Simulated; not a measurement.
**GaHClOF (SMILES [OH][Ga]([F])[Cl]): CCSD(T)/def2-SVPD**

Aim: the energy change on altering one bond length of GaHClOF at CCSD(T)/def2-SVPD, from 2 runs. 

The calculation is run with an electronic-structure code.

93 further runs of the same task are left out: 93 set aside as unsound or not needed. Runs told in other sessions of the task aren't counted.

## (1) The system as given

GaHClOF has 5 atoms, charge 0, and is taken as a singlet. SMILES: `[OH][Ga]([F])[Cl]`. The shape is that of a PBE0-D4/def2-TZVP optimisation. This is one conformer, not always the lowest.

Bond lengths: O1–Ga2 1.761 Å, Ga2–F3 1.733 Å, Ga2–Cl4 2.115 Å, O1–H5 0.961 Å. Angles: O1–Ga2–F3 117.4°, O1–Ga2–Cl4 124.1°, F3–Ga2–Cl4 118.5°, Ga2–O1–H5 113.2°.

## (2) A single-point energy at CCSD(T)/def2-SVPD

The input, in.yaml:

```yaml
crystal:
  periodic: [false, false, false]
  atoms:
    - symbol: O
      position_ang: [-0.411400, -1.212900, 0.567400]
    - symbol: Ga
      position_ang: [0.024700, 0.194000, -0.397200]
    - symbol: F
      position_ang: [-0.341800, 0.143700, -2.089800]
    - symbol: Cl
      position_ang: [0.960300, 1.923100, 0.382300]
    - symbol: H
      position_ang: [-0.182000, -1.121400, 1.495800]
basis:
  gaussian:
    orbitals: def2-SVPD
scf:
  omitted_lower_state_checks: [cluster_reference, increment]
correlation:
  method: ccsd_t
  frozen_orbitals: {Cl: 5, F: 1, Ga: 9, H: 0, O: 1}
accuracy: high
```

Run with:

```bash
dft run in.yaml --threads 1 --pin off --max-ram 3480MiB --events-out events.jsonl --progress --plain --runs-dir runs
```

Output (excerpt; [...] marks lines left out):

```text
Warning: RAYON_NUM_THREADS=1 ignored (pool sized by the plan → 1); use --threads N
Functional definition: HF
  name "HF"
[...]
2245 factors; integrals over basis functions are off by at most 4.4e-9 eV
[...]
mean field -69586.45624792 eV, -2557.2550997171 hartree, gradient 1.3e-8 eV, S^2 0.000000; 0 other end points of the search recorded, 0 dependent functions left out
16 core orbitals not correlated: weight in the atoms' cores, before any rotation towards them, 1.000 or more for the frozen orbitals, at most 0.000 for the correlated occupied ones
reference -69586.45624792 eV, -2557.2550997171 hartree; 17, 17 occupied and 86, 86 virtual orbitals, 2245 factors
second order -20.47192595 eV of doubles, -0.00000000 eV of singles
cycle   1  -19.89543044 eV  change    5.8e-1 eV  update   1.2e-1
[...]
cycle  20  -20.53778340 eV  change   -1.9e-9 eV  update   2.8e-9
perturbative correction -0.58465079 eV, -0.0214855204 hartree
Total energy: -69607.57868211 eV, -2558.0313348563 hartree
Checks for a lower state left out: cluster_reference, increment
```

Run time: 79 s. Hardware: 1 thread of Arm Neoverse V2, shared host; peak memory 1 GiB.

## (3) The distorted shape at the same level

The input, run.yaml:

```yaml
crystal:
  periodic: [false, false, false]
  atoms:
    - symbol: O
      position_ang: [-0.445812, -1.226626, 0.428133]
    - symbol: Ga
      position_ang: [-0.009712, 0.180274, -0.536467]
    - symbol: F
      position_ang: [-0.376212, 0.129974, -2.229067]
    - symbol: Cl
      position_ang: [0.925888, 1.909374, 0.243033]
    - symbol: H
      position_ang: [-0.182000, -1.121400, 1.495800]
basis:
  gaussian:
    orbitals: def2-SVPD
correlation:
  method: ccsd_t
  frozen_orbitals: {Cl: 5, F: 1, Ga: 9, H: 0, O: 1}
accuracy: high
scf:
  omitted_lower_state_checks: [cluster_reference, increment]
```

Run with:

```bash
dft run run.yaml --threads 1 --pin off --max-ram 3480MiB --events-out events.jsonl --progress --plain --runs-dir runs
```

Output (excerpt; [...] marks lines left out):

```text
Warning: RAYON_NUM_THREADS=1 ignored (pool sized by the plan → 1); use --threads N
[... 2 set-up lines as earlier in the session ...]
[...]
2254 factors; integrals over basis functions are off by at most 3.9e-9 eV
[...]
mean field -69585.91117673 eV, -2557.2350687203 hartree, gradient 1.4e-8 eV, S^2 0.000000; 0 other end points of the search recorded, 0 dependent functions left out
16 core orbitals not correlated: weight in the atoms' cores, before any rotation towards them, 1.000 or more for the frozen orbitals, at most 0.000 for the correlated occupied ones
reference -69585.91117673 eV, -2557.2350687203 hartree; 17, 17 occupied and 86, 86 virtual orbitals, 2254 factors
second order -20.65523533 eV of doubles, -0.00000000 eV of singles
cycle   1  -20.02049044 eV  change    6.3e-1 eV  update   1.3e-1
[...]
cycle  21  -20.69935681 eV  change   -1.3e-9 eV  update   3.0e-9
perturbative correction -0.60455117 eV, -0.0222168456 hartree
Total energy: -69607.21508471 eV, -2558.0179728982 hartree
Checks for a lower state left out: cluster_reference, increment
```

Wall time 81 s (1 thread of Arm Neoverse V2, shared host); peak memory 1 GiB.

## (4) What came out

At CCSD(T)/def2-SVPD, 16 core orbitals frozen:

| quantity | value |
| --- | --- |
| first shape: total energy | -2558.03133 Eh |
| first shape: correlation energy (16 core orbitals frozen) | -776.2 mEh |
| first shape: (T) correction | -21.49 mEh |
| first shape: T1 diagnostic | 0.015 |
| distorted shape: total energy | -2558.01797 Eh |
| distorted shape: correlation energy (16 core orbitals frozen) | -782.9 mEh |
| distorted shape: (T) correction | -22.22 mEh |
| distorted shape: T1 diagnostic | 0.015 |
| energy change with the O1–H5 bond stretched from 0.961 to 1.105 Å | 0.364 eV |

In words: With the O1–H5 bond stretched from 0.961 to 1.105 Å the energy rises by 0.36 eV (8.4 kcal/mol). The first shape isn't relaxed at this level, so the change isn't measured from a minimum. The triples (first shape) make up 2.8 % of the correlation energy. The triples (distorted shape) make up 2.8 % of the correlation energy.
